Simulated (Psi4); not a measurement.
# Cl2I− ([ICl2]-) at M06-L/def2-SVP (core potential, sweep point 1)

What is the energy change on altering one bond length of Cl2I− ([ICl2]-) at M06-L/def2-SVP (core potential, sweep point 1)? 

The calculation is run with Psi4 1.11.

### Step 1. Starting point

The species is Cl2I− (3 atoms), typed as a singlet with charge -1. As SMILES, `Cl[I-]Cl`. Geometry: relaxed at GFN2-xTB.

Bond lengths: I1–Cl2 2.602 Å, I1–Cl3 2.601 Å. Angles: Cl2–I1–Cl3 180.0°.

### Step 2. A single-point energy at M06-L/def2-SVP (core potential, sweep point 1)

Contents of run.py:

```python
import psi4

psi4.set_memory('1600 MB')
psi4.set_num_threads(1)
psi4.set_output_file('run.log', False)

mol = psi4.geometry("""
-1 1
I     -0.00034015    -0.00018897    -0.00058582
Cl    -0.03543236    -0.04499438     4.91572567
Cl     0.03577252     0.04518335    -4.91513986
units bohr
symmetry c1
""")

psi4.set_options(dict(basis='def2-SVP', puream=True, scf_type='pk', dft_radial_points=99, dft_spherical_points=590))

E = psi4.energy("M06-L")
print(f'total energy {E:.8f} hartree = {E * 27.211386:.5f} eV')
```

Command:

```sh
$ python run.py
```

run.log (excerpt; [...] marks lines left out):

```text
[...]
    !!!  WARNING: ECP capability is in beta. Please check occupations closely.  !!!
[...]
  Running in c1 symmetry.
[...]
  Nuclear repulsion =  202.308148449125952
[...]
   @RKS iter   1: -1217.92392027907636   -2.82808e+00   8.93957e-03 DIIS/ADIIS
[...]
   @RKS iter   8: -1218.10856203479034   -8.21251e-09   1.30353e-07 DIIS
[...]
    Orbital Energies [Eh]
    ---------------------
    Doubly Occupied:
       1A   -100.907950     2A   -100.907800     3A     -9.175966
       4A     -9.175814     5A     -6.886712     6A     -6.886557
       7A     -6.879459     8A     -6.879459     9A     -6.879310
[... 6 lines of this table left out ...]
      28A     -0.079690    29A     -0.042794    30A     -0.042794
[...]
  @RKS Final Energy: -1218.10856203479034
   => Energetics <=
    Nuclear Repulsion Energy =            202.3081484491259516
    One-Electron Energy =               -2205.0557911120040444
    Two-Electron Energy =                 863.8660183063961995
    DFT Exchange-Correlation Energy =     -79.2269376783083459
    Empirical Dispersion Energy =           0.0000000000000000
    VV10 Nonlocal Energy =                  0.0000000000000000
    Total Energy =                      -1218.1085620347903387
[...]
 Multipole Moments:
 ------------------------------------------------------------------------------------
     Multipole            Electronic (a.u.)      Nuclear  (a.u.)        Total (a.u.)
 ------------------------------------------------------------------------------------
 L = 1.  Multiply by 2.5417464519 to convert [e a0] to [Debye]
 Dipole X            :          0.0079250           -0.0076095            0.0003155
 Dipole Y            :         -0.0138070            0.0114564           -0.0023506
 Dipole Z            :         -0.0000000            0.0000000           -0.0000000
 Magnitude           :                                                    0.0023717
[...]
```

The script printed:

```text
total energy -1218.10856203 hartree = -33146.42227 eV
```

Wall time 4.5 s (1 thread of Intel Xeon 6975P-C (Granite Rapids), shared host); peak memory 0.73 GiB.

### Step 3. The distorted shape

Contents of job.py:

```python
import psi4

psi4.set_memory('1600 MB')
psi4.set_num_threads(1)
psi4.core.set_output_file('cl2i.out', False)

molecule = psi4.geometry("""
-1 1
I      0.01720596     0.02221373    -2.45881526
Cl    -0.03543236    -0.04499438     4.91572567
Cl     0.05331862     0.06758605    -7.37336930
units au
symmetry c1
""")

options = {'basis': 'def2-SVP', 'reference': 'rks', 'puream': True, 'scf_type': 'pk', 'dft_radial_points': 99, 'dft_spherical_points': 590}
psi4.set_options(options)

E = psi4.energy('M06-L')
print(f'total energy {E:.8f} hartree = {E * 27.211386:.5f} eV')
```

Command:

```sh
$ python job.py
```

cl2i.out (excerpt; [...] marks lines left out):

```text
[...]
    !!!  WARNING: ECP capability is in beta. Please check occupations closely.  !!!
[...]
  Running in c1 symmetry.
[...]
  Nuclear repulsion =  167.613846555331008
[...]
  Multiplicity = 1
[...]
  Nalpha       = 30
  Nbeta        = 30
[...]
    Number of basis functions: 62
[...]
   @RKS iter   1: -1217.80401683943455   -2.92660e+00   1.00700e-02 DIIS/ADIIS
[...]
   @RKS iter  13: -1218.06526059693988   -5.76604e-06   2.95101e-06 DIIS
[...]
    Orbital Energies [Eh]
    ---------------------
    Doubly Occupied:
       1A   -100.972277     2A   -100.870201     3A     -9.239373
       4A     -9.136401     5A     -6.952104     6A     -6.942019
       7A     -6.942019     8A     -6.846695     9A     -6.840374
[... 6 lines of this table left out ...]
      28A     -0.059161    29A     -0.037659    30A     -0.037659
[...]
  @RKS Final Energy: -1218.06526063914839
   => Energetics <=
    Nuclear Repulsion Energy =            167.6138465553310084
    One-Electron Energy =               -2134.5330302598495109
    Two-Electron Energy =                 828.0077434281737396
    DFT Exchange-Correlation Energy =     -79.1538203628036001
    Empirical Dispersion Energy =           0.0000000000000000
    VV10 Nonlocal Energy =                  0.0000000000000000
    Total Energy =                      -1218.0652606391483914
[...]
 Multipole Moments:
 ------------------------------------------------------------------------------------
     Multipole            Electronic (a.u.)      Nuclear  (a.u.)        Total (a.u.)
 ------------------------------------------------------------------------------------
 L = 1.  Multiply by 2.5417464519 to convert [e a0] to [Debye]
 Dipole X            :         -0.1886878            0.1637863           -0.0249015
 Dipole Y            :        -18.3814565           16.0360687           -2.3453878
 Dipole Z            :         -0.0000000           -0.0000000           -0.0000000
 Magnitude           :                                                    2.3455200
[...]
```

Standard output:

```text
total energy -1218.06526064 hartree = -33145.24398 eV
```

Wall time 5.7 s (1 thread of Intel Xeon 6975P-C (Granite Rapids), shared host); peak memory 0.67 GiB.

### Step 4. Summary of results

Level: M06-L/def2-SVP (core potential, sweep point 1).

| quantity | value |
| --- | --- |
| first shape: total energy | -1218.10856 Eh |
| first shape: HOMO energy | -1.16 eV |
| first shape: LUMO energy | 2.00 eV |
| first shape: HOMO–LUMO gap | 3.16 eV |
| distorted shape: total energy | -1218.06526 Eh |
| distorted shape: HOMO energy | -1.02 eV |
| distorted shape: LUMO energy | -0.60 eV |
| distorted shape: HOMO–LUMO gap | 0.43 eV |
| energy change with the I1–Cl2 bond stretched from 2.602 to 3.903 Å | 1.178 eV |

What this shows: With the I1–Cl2 bond stretched from 2.602 to 3.903 Å the energy rises by 1.18 eV (27 kcal/mol). The first shape isn't relaxed at this level, so the change isn't measured from a minimum. 
